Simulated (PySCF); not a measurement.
**C5H13As: a tour of settings**

Aim: see how C5H13As (`CCC[AsH]CC`) answers to the choice of functional, basis, grid and SCF options, and what happens with inputs that are wrong on purpose.

The runs use PySCF 2.14.0, with density-fitted response routines of our own; the level of theory stands in each step. All values are computed, except where a source is named. Atoms are numbered from 0 throughout.

### 1 Starting geometry

19 atoms, charge 0, multiplicity 1; geometry from: GFN2-xTB.

Bonds of the start (Å): C0–C1 1.52, C1–C2 1.52, C2–As3 1.99, As3–C4 1.99, C4–C5 1.52, C0–H6 1.09, C0–H7 1.09, C0–H8 1.09, C1–H9 1.09, C1–H10 1.09, C2–H11 1.09, C2–H12 1.10, As3–H13 1.51, C4–H14 1.09, C4–H15 1.10, C5–H16 1.09, C5–H17 1.09, C5–H18 1.09.

### 2 Ultraviolet spectrum: wB97X/def2-SVPD

The job: settings as JSON, then the geometry in Å.

```
{"job": {"kind": "uv", "xc": "wB97X", "basis": "def2-SVPD", "nstates": 1, "ntriplets": 2, "tda": false}, "charge": 0, "multiplicity": 1}
C     -3.310829    -0.134109     0.456934
C     -2.040044    -0.670720    -0.191906
C     -0.837741     0.226824     0.078880
As     0.814771    -0.446478    -0.792518
C      2.080275     0.674659     0.254588
C      3.524650     0.216181     0.096538
H     -4.154387    -0.788772     0.248929
H     -3.188927    -0.065062     1.536371
H     -3.544536     0.858149     0.075230
H     -1.832843    -1.675399     0.190404
H     -2.190876    -0.755128    -1.273164
H     -0.676817     0.322227     1.156213
H     -1.038261     1.230541    -0.310995
H      0.947200    -1.642227     0.122569
H      1.796541     0.662193     1.310215
H      1.980467     1.706678    -0.097601
H      3.824558     0.255895    -0.950872
H      4.201561     0.846529     0.673074
H      3.635434    -0.812731     0.439980
```

With the program's defaults for keys left out, this is: TDDFT wB97X/def2-SVPD, vertical, gas phase, core orbitals frozen in the response.

Run with:

```console
OMP_NUM_THREADS=1 python probes_run.py task.json out
```

This one command runs all jobs of the session in turn.

Output:

```text
coarse grid: 65368 points
cycle   1  E = -2433.7923360188  dE = -2.930e-01  |g| = 2.761e-01  |ddm| = 5.618e+00
cycle   2  E = -2433.8087531507  dE = -1.642e-02  |g| = 1.596e-01  |ddm| = 7.093e-01
cycle   3  E = -2433.8122041667  dE = -3.451e-03  |g| = 3.728e-02  |ddm| = 2.500e-01
cycle   4  E = -2433.8125205639  dE = -3.164e-04  |g| = 7.930e-03  |ddm| = 9.226e-02
cycle   5  E = -2433.8125405218  dE = -1.996e-05  |g| = 2.319e-03  |ddm| = 2.100e-02
cycle   6  E = -2433.8125427182  dE = -2.196e-06  |g| = 7.047e-04  |ddm| = 6.945e-03
final grid: 138952 points
cycle   7  E = -2433.8124193270  dE = -5.502e-07  |g| = 3.895e-04  |ddm| = 9.765e-03
cycle   8  E = -2433.8124193737  dE = -4.665e-08  |g| = 2.394e-04  |ddm| = 1.892e-03
cycle   9  E = -2433.8124193900  dE = -1.635e-08  |g| = 4.985e-05  |ddm| = 4.782e-04
cycle  10  E = -2433.8124193918  dE = -1.820e-09  |g| = 1.898e-05  |ddm| = 2.853e-04
cycle  11  E = -2433.8124193920  dE = -1.942e-10  |g| = 3.997e-06  |ddm| = 1.016e-04
converged SCF energy = -2433.8124193920

Static polarisability (au): isotropic 95.699, principal 79.689 87.525 119.882

Singlet excitations
state   eV       nm        f      main configurations
  1   6.3781    194.4   0.09469   H->L 0.68, H->L+1 0.17, H->L+4 0.09

Triplet excitations (Tamm-Dancoff, eV): 5.4576 5.5599
```

Wall time 59 s (1 thread of Arm Neoverse V1, shared host); peak memory 1.1 GiB.

The orbitals next to the gap, with their largest atomic shares:

```tsv
orbital	eV	atoms
HOMO−3	-11.85	C1 26 %, C0 13 %, H10 12 %
HOMO−2	-11.36	As3 28 %, H13 22 %, C4 14 %
HOMO−1	-10.48	As3 23 %, C2 18 %, C4 18 %
HOMO	-9.01	As3 62 %, C4 12 %, C2 12 %
LUMO	2.26	As3 30 %, H13 11 %, C4 11 %
LUMO+1	2.29	As3 26 %, C5 10 %, C2 10 %
LUMO+2	3.02	As3 21 %, H13 10 %, C0 8 %
```

With each of the 1 states as a Gaussian band of 0.4 eV half-width at 1/e, the curve within the window shown has maxima at 195 nm (ε 3,800) L/(mol cm). Beyond the last state computed it falls off for lack of states. The curve at chosen wavelengths:

```
 nm  ε (L/mol/cm)
186          2185
187          2478
188          2764
189          3032
190          3273
192          3641
193          3756
194          3820
195          3832
196          3793
197          3707
198          3577
199          3410
201          2992
202          2756
203          2511
204          2265
205          2022
206          1787
207          1565
208          1358
210           996
211           842
212           706
213           587
214           485
```

Leading natural transition orbitals of singlet state 1: the hole lies on As3 61 %; H13 10 %; C2 9 %; the particle on As3 30 %; H13 20 %; H15 9 %.

Ground-state properties from the same run:

```tsv
property	computed
dipole moment (D)	1.14
polarisability (Å³)	14.18
HOMO–LUMO gap (eV)	11.27
−ε(HOMO) (eV)	9.01
```

The fields below are evaluated on a grid from the run's orbitals.

Frontier orbitals at wB97X/def2-SVPD, with the share of their density that lies nearest to each atom:

```tsv
orbital	energy (eV)	lies on
HOMO	-9.01	As3 62 %; H13 9 %; C2, C4 about 7 % each
LUMO	2.26	As3 18 %; H13 17 %; H14, H15 about 11 % each
```

ELF in a plane through or near 6 of the atoms.

Ten even steps from ' ' (0.00) to '@' (1.00):
```
                                                        
                                                        
                                                        
                                                        
                  ..                                    
                ..::..                ..----            
        %%%%..  ::++==..    ..::..    ::****..          
      ++@@@@##..--****--    ++**--    ==####::          
      **@@@@@@++**..==++  ..####++....++++++--..        
      ==@@@@##==%%::==**::--**--++++**++@@==%%##::      
        ::++::::##++##++--==**++%%****@@++@@@@@@%%      
          --%%%%==..--------==--++++++**==@@@@@@##      
          ==@@@@--  --##%%**..  **@@@@++  ++@@@@::      
          --%%%%..  ++@@@@@@::  %%@@@@**    ----        
          ..====    ++@@@@@@::  **@@@@++                
                    --##@@%%..  ..****::                
                      ::==::                            
                                                        
                                                        
                                                        
```
The map spans 13.7 Å across and 8.5 Å up, centred on the molecule. Atoms in the plane (x, y in Å): C0 (3.3, 0.2), C4 (-2.1, 0.5), C5 (-3.5, -0.1), H6 (4.2, -0.4), H9 (2.0, -1.4), H17 (-4.3, 0.6).

On the surface of density 0.002 e/bohr³ the electrostatic potential runs from -0.93 V near As3 to 0.63 V near H12.

### 3 Shielding tensors: revPBE/pcSseg-1

Same as in step 2 but for these lines:

```diff
@@ -1,2 +1,2 @@
-{"job": {"kind": "uv", "xc": "wB97X", "basis": "def2-SVPD", "nstates": 1, "ntriplets": 2, "tda": false}, "charge": 0, "multiplicity": 1}
+{"job": {"kind": "nmr", "xc": "revPBE", "basis": "pcSseg-1", "pop": false, "scf": {"guess": "vsap"}}, "charge": 0, "multiplicity": 1}
 C     -3.310829    -0.134109     0.456934
```

Method: GIAO revPBE/pcSseg-1 NMR shielding, non-relativistic, gas phase.

Output:

```text
final grid: 138952 points
cycle   1  E = -2425.1241376955  dE =  6.524e+00  |g| = 4.654e+00  |ddm| = 1.435e+01
cycle   2  E = -2410.0582284668  dE =  1.507e+01  |g| = 8.865e+00  |ddm| = 1.560e+01
cycle   3  E = -2432.2037148428  dE = -2.215e+01  |g| = 2.254e+00  |ddm| = 6.567e+00
cycle   4  E = -2433.2155999312  dE = -1.012e+00  |g| = 1.481e+00  |ddm| = 3.632e+00
cycle   5  E = -2433.6986604142  dE = -4.831e-01  |g| = 3.512e-01  |ddm| = 1.619e+00
cycle   6  E = -2433.7113594384  dE = -1.270e-02  |g| = 2.875e-01  |ddm| = 5.962e-01
cycle   7  E = -2433.7312541889  dE = -1.989e-02  |g| = 6.876e-02  |ddm| = 3.308e-01
cycle   8  E = -2433.7320785839  dE = -8.244e-04  |g| = 3.480e-02  |ddm| = 8.580e-02
cycle   9  E = -2433.7323648761  dE = -2.863e-04  |g| = 1.003e-02  |ddm| = 3.585e-02
cycle  10  E = -2433.7323898069  dE = -2.493e-05  |g| = 1.475e-03  |ddm| = 1.219e-02
cycle  11  E = -2433.7323903311  dE = -5.242e-07  |g| = 7.584e-04  |ddm| = 2.681e-03
cycle  12  E = -2433.7323904754  dE = -1.443e-07  |g| = 1.398e-04  |ddm| = 6.947e-04
cycle  13  E = -2433.7323904798  dE = -4.390e-09  |g| = 3.333e-05  |ddm| = 1.833e-04
cycle  14  E = -2433.7323904800  dE = -1.919e-10  |g| = 2.199e-05  |ddm| = 6.554e-05
converged SCF energy = -2433.7323904800

GIAO shielding tensors (ppm)
atom      isotropic    diamagn.    paramagn.     s11        s22        s33       span
  0 C      162.222     244.096     -81.873    148.416    154.301    183.950     35.534
  1 C      154.145     246.934     -92.790    142.767    151.431    168.236     25.469
  2 C      147.865     251.899    -104.034    119.956    149.767    173.871     53.915
  3 As    1430.313    2876.592   -1446.279   1311.313   1464.989   1514.636    203.323
  4 C      156.593     249.553     -92.961    136.291    160.952    172.535     36.245
  5 C      166.207     243.800     -77.593    155.413    159.047    184.160     28.746
  6 H       30.351      26.404       3.948     25.797     27.569     37.687     11.890
  7 H       30.742      29.177       1.565     26.798     29.203     36.225      9.426
  8 H       30.782      28.823       1.959     26.950     29.085     36.312      9.362
  9 H       30.251      31.979      -1.728     24.535     31.684     34.535     10.001
 10 H       30.069      31.409      -1.340     24.561     31.111     34.535      9.974
 11 H       29.845      35.176      -5.331     24.534     30.825     34.177      9.643
 12 H       30.358      34.436      -4.078     25.465     30.900     34.709      9.244
 13 H       28.583      32.889      -4.306     21.825     26.000     37.924     16.099
 14 H       29.634      33.451      -3.817     24.075     29.802     35.025     10.950
 15 H       30.226      32.557      -2.331     24.798     30.090     35.790     10.991
 16 H       30.425      28.555       1.869     25.952     28.962     36.360     10.408
 17 H       30.164      26.372       3.793     25.236     27.245     38.011     12.776
 18 H       30.625      29.039       1.585     25.861     29.576     36.437     10.577
```

Wall time 53 s (1 thread of Arm Neoverse V1, shared host); peak memory 1.1 GiB.

The references, computed at this level on geometries of the same kind, shield at (ppm): 1H TMS 31.77, 13C TMS 182.7. Their shielding less the atom's gives the shift. The references are single molecules in the gas phase. Atoms listed in one row are averaged.

```tsv
atoms	environment	σ (ppm)	δ (ppm)
C2	sp3 CH2 bonded to As	147.9	34.8
C1	sp3 CH2	154.1	28.6
C4	sp3 CH2 bonded to As	156.6	26.1
C0	methyl carbon	162.2	20.5
C5	methyl carbon	166.2	16.5
H13	hydrogen on an arsenic bonded to 2 C	28.58	3.18
H14, H15	hydrogen on an sp3 CH2 bonded to As	29.93	1.84
H11, H12	hydrogen on an sp3 CH2 bonded to As	30.10	1.66
H9, H10	hydrogen on an sp3 CH2	30.16	1.61
H16, H17, H18	hydrogen on a methyl carbon	30.40	1.36
H6, H7, H8	hydrogen on a methyl carbon	30.63	1.14
As3	arsenic bonded to 2 C, H	1430	–
```

(Part 1 of 2 ends here.)
